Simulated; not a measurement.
YZn, space group Fm-3m, a surface slab

Program: an electronic-structure code, Python API.

The script reads `POSCAR_yzn`:
```text
YZn
1.0
   0.00000000    2.96298700    2.96298700
   2.96298700    0.00000000    2.96298700
   2.96298700    2.96298700    0.00000000
Y Zn
1 1
Direct
   0.00000000    0.00000000    0.00000000
   0.50000000    0.50000000    0.50000000
```

The cells in order, each with its output:

```python
import warnings

import dft as az
from ase.build import surface
from ase.io import read
import numpy as np
```

```python
warnings.simplefilter("ignore", az.DeckWarning)

atoms = read("POSCAR_yzn", format="vasp")
# the plane is named in the basis of this cell
slab = surface(atoms, (1, 1, 0), 3, vacuum=7.0)
slab.pbc = True

print(slab.get_chemical_formula(), "area {:.3f} A^2, cell height {:.2f} A".format(np.linalg.norm(np.cross(slab.cell[0], slab.cell[1])), slab.cell[2, 2]))
```

    Y3Zn3 area 17.559 A^2, cell height 19.93 A

```python
def common(structure):
    return (
        az.Crystal.from_ase(structure).calculation()
        .basis(380, xc_grid=1)
        .initial_density(normalization="cell")
        .occupations("fermi_dirac", width=0.1)
        .scf(tolerance=1e-06, max_iterations=80, lower_state_search="off")
        .functional("pbesol")
    )
```

```python
calculation = common(slab).kpoints(4, 4, 1).electric_field(axis=3, dipole_correction=True).potential().forces()
out = calculation.run(threads=1, pin="off")
report = out.report
```

    RunWarning: efield: at this solve's end the planar-averaged density reaches 2.90e-5 e/Å³ inside the ramp window [0.8998, 0.1002] (bound 1e-5 e/Å³); by the running means of the window's planes the [...]
    RunWarning: The output density's exchange-correlation potential varies sharply where the density is thin. Do not read a vacuum level from v_tot or v_xc, or from such a field of the output density. On [...]

```python
{key: value for key, value in report.items() if isinstance(value, (int, float)) and "ev" in key}
```

    {'n_hpsi_unsolved_levels': 151,
     'gap_by_band_count_ev': -0.6799599601306252,
     'fermi_energy_ev': 1.956616760715502,
     'harris_foulkes_ev': -21226.202936464193,
     'scf_correction_max_component_ev_ang': 0.005364645123240789,
     'free_energy_ev': -21226.202936367154,
     'internal_energy_ev': -21225.93409231171,
     'lagrangian_ev': -21226.202936367154,
     'energy_sigma0_ev': -21226.06851433943,
     'lagrangian_sigma0_ev': -21226.06851433943,
     'lagrangian_above_aufbau_ev': -0.1088310550169278,
     'entropy_ts_ev': 0.268844055445472,
     'loop_fermi_energy_ev': 1.956616760715502,
     'occupations_fermi_energy_ev': 1.9566167607102418}

```python
report["n_electrons"]
```

    69.0

```python
print(f"slab free energy {report['free_energy_ev']:.4f} eV, Fermi level {report['fermi_energy_ev']:.3f} eV")
face = report["work_function"]
print("work function (eV), upper and lower face:", *(round(face[k], 3) for k in ("phi_plus_ev", "phi_minus_ev") if face.get(k) is not None))
print(f"dipole {face['dipole_moment_e_ang']:+.4f} e A")
```

    slab free energy -21226.2029 eV, Fermi level 1.957 eV
    work function (eV), upper and lower face: 3.585 3.585
    dipole -0.0000 e A

```python
# surface energy from the bulk energy at the same settings
bulk = common(atoms).kpoints(7, 7, 7).run(threads=1, pin="off").report
excess = report["free_energy_ev"] - bulk["free_energy_ev"] * len(slab) / len(atoms)
area = np.linalg.norm(np.cross(slab.cell[0], slab.cell[1]))
print(f"mean surface energy {excess / (2 * area) * 16.02177:.3f} J/m^2 ({1000 * excess / (2 * area):.1f} meV/A^2)")
```

    mean surface energy 0.943 J/m^2 (58.9 meV/A^2)

```python
print("z (A) and force along z (eV/A)")
for site, force in sorted(zip(out.lattice.sites, report["forces_ev_ang"]), key=lambda pair: pair[0].position_ang[2]):
    print(f"{site.symbol:3s} {site.position_ang[2]:8.3f} {force[2]:9.4f}")
```

    z (A) and force along z (eV/A)
    Y      7.000    0.2466
    Zn     7.000    0.2290
    Y      9.963   -0.0000
    Zn     9.963   -0.0000
    Y     12.926   -0.2466
    Zn    12.926   -0.2290

The settings weren't tested for convergence. The cutoff lies under the one recommended for these potentials. The density doesn't vanish in the vacuum (a short gap or a low cutoff), which blurs the vacuum level. For a metal this k-point mesh is coarse: on a finer one energies can move by several to tens of meV an atom and pressures by half a GPa or more, differences at one mesh by less. Only differences from the Fermi energy are physical; the zero of the scale is a convention. A gap by band count of zero or less means overlapping bands, a metal, and at an odd count of electrons it is no gap at all. The structure comes from a database of computed cells and needn't be a stable or known phase. Gaps and levels are Kohn-Sham values on a finite set of k-points, without spin-orbit coupling. Warnings are shown shortened and without file and line. The slab is thin and cut from the structure as given; a cut can leave two unlike or polar faces, and the surface energy is then their mean. Miller indices refer to the vectors of the cell as typed, and the lattice isn't relaxed for this functional, so relaxation and surface energy can hold strain. The script silences the warnings on its input, which a real study should read. It ran for 22 s on 1 thread of Arm Neoverse N1, on a shared host, peak memory 0.53 GiB.
